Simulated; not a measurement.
# RbAg2: what a guessed cell relaxes into, part 2 of 2

The task: take a trial cell of RbAg2 to zero force and stress.

DFT PBE, scalar-relativistic, plane waves, PAW. Earlier steps stand in the parts before.

### 4 Full relaxation

The end of the coarse run is made exact in the group found at a tolerance of 0.06 Å and reduced to its primitive cell.

Contents of input.yaml:

```yaml
crystal:
  lattice:
    - [2.720851032, -6.3189011527, 0.0]
    - [2.720851032, 6.3189011527, 0.0]
    - [0.0, 0.0, 3.0108086955]
  atoms:
    - { symbol: Rb, position: [0.5, 0.5, 0.0] }
    - { symbol: Ag, position: [0.0, 0.5, 0.0] }
    - { symbol: Ag, position: [0.5, 0.0, 0.0] }
basis:
  ecutwfc: 420
kpoints:
  mp_grid: { grid: [10, 10, 16] }
hamiltonian:
  xc: pbe
scf:
  occupations: { method: gaussian, width: 0.1 }
output:
  forces: true
  stress: true
  eigenvalues: true
relax:
  adjacent_minimum: "off"
  f_tol: 0.01
  max_steps: 80
  cell: { stress_tol: 0.05 }
```

The run is started by

```sh
> dft run input.yaml --threads 1 --pin off --max-ram 2560MiB --backend cpu --events-out ev --progress --plain --runs-dir out
```

The program printed, cut to the lines that bear on the results:

```text
Warning: RAYON_NUM_THREADS=1 ignored (pool sized by the plan → 1); use --threads N
[...]
Pseudopotentials: kind: paw
Pseudopotential: Rb, paw, valence charge 9, recommended cutoff 420 eV (normal), Rb.paw
Pseudopotential: Ag, paw, valence charge 19, recommended cutoff 420 eV (normal), Ag.paw
Functional definition: PBE
[...]
Crystal: 3 atoms, lattice volume = 103.528 Å³
Basis set: ecut = 420 eV, 2007 PW (Γ), exchange–correlation on 96×96×48 points (8 copies of the dense FFT grid, shifted against one another)
Bands: 29, of which v1, the nominal top of the filled ones, is band 24 counted from 1 (23 counted from 0)
Symmetry: 8 space group operations
Space group: Cmmm (ITA 65), of the structure as read, at distance tolerance 4.7e-5 Å
k-points: 279 of 1600
[...]
SCF iter   1: F=—  HF=-18447.375602 eV  |F-HF|=—  |Δ(HF+E_count)|=         —  Δρ=2.02e-3  dr2=1.61e-2  ethr=1.77e-3  ⟨swp⟩=6.4  Hψ=34449  notcnv=0
[...]
  atom   1  Rb     0.00000000     0.00000000     0.00000000
  atom   2  Ag    -0.00000000    -0.00000000     0.00000000
  atom   3  Ag    -0.00000000     0.00000000     0.00000000
[...]
--- Stress (GPa, compression-positive) ---
       -0.004355      -0.000000       0.000000
       -0.000000      -0.016905      -0.000000
        0.000000      -0.000000       0.034943
  P = ⅓ Tr σ = 0.0046 GPa (0.046 kbar)
--- Band table (eV; the first three rows and the last of 279) ---
[...]
--- Relaxed structure (3 steps of the walk, 3 accepted, 1 SCFs on fresh bases) ---
  F+E_penalty+E_count = -18447.38152963 eV   max|allowed force component| = 5.469e-29 eV/Å   (the final SCF, on the basis selected at the relaxed cell)
  cell:  # Å, volume = 104.0819 Å³
    - [2.715494862861502, -6.258285119127004, 0.0]
    - [2.715494862861502, 6.258285119127004, 0.0]
    - [0.0, 0.0, 3.0622525880959635]
  atoms:
    - { symbol: Rb, position: [0.49999999999999994, 0.49999999999999994, 0.0] }
    - { symbol: Ag, position: [-2.7755575615628914e-17, 0.5, 0.0] }
    - { symbol: Ag, position: [0.5, -2.7755575615628914e-17, 0.0] }
```

It took 74 s on 1 thread of Intel Xeon 6985P-C at 2.30GHz (Granite Rapids), shared host; peak memory 0.9 GiB.

Step by step:

| step | E - E(step 1) (eV/cell) | largest force component (eV/Å) | pressure (GPa) | volume (Å³) |
| --- | --- | --- | --- | --- |
| 1 | 0.0000 | 0.0000 | 0.08 | 103.53 |
| 2 | -0.0053 | 0.0000 | 0.04 | 103.85 |
| 3 | -0.0064 | 0.0000 | 0.01 | 104.08 |
| 4 | -0.0064 | 0.0000 | 0.00 | 104.08 |

Step 1 is the start. Step 4 repeats the geometry before it on a plane-wave basis chosen anew for that cell, so its energy need not be comparable with the rows above.

Lengths and angles in the start's conventional setting:

|  | before | after | change |
| --- | --- | --- | --- |
| a (Å) | 5.442 | 5.431 | -0.2 % |
| b (Å) | 12.638 | 12.517 | -1.0 % |
| c (Å) | 3.011 | 3.062 | +1.7 % |
| volume (Å³/atom) | 34.51 | 34.69 | +0.5 % |
| shortest distance (Å) | 2.721 | 2.715 | -0.2 % |
| space group (0.01 Å) | Cmmm | Cmmm | same |

Forces and stress were held to the start's 8 operations: a distortion of lower symmetry was not tested.

### 5 Results

The summary covers parts 1 to 2. Changes of volume or cell count from the first structure of part 1.

```
                              quantity                                                                       value
symmetry at the end (tolerance 0.05 Å)                                                   space group Cmmm (No. 65)
                     conventional cell  a = 5.431 Å, b = 12.517 Å, c = 3.062 Å, α = 90.00°, β = 90.00°, γ = 90.00°
                                volume                                                               34.69 Å³/atom
              energy over the elements                                                               +0.36 eV/atom
                       gap on the mesh                                                                none (metal)
```

**Reading.** The space group Cmmm (No. 65) is kept, and the volume per atom grows by 17.9 % from the first guess. With a positive formation energy it can't be a ground state. No finished test with a distortion of lower symmetry is shown, so the end may be a saddle point.
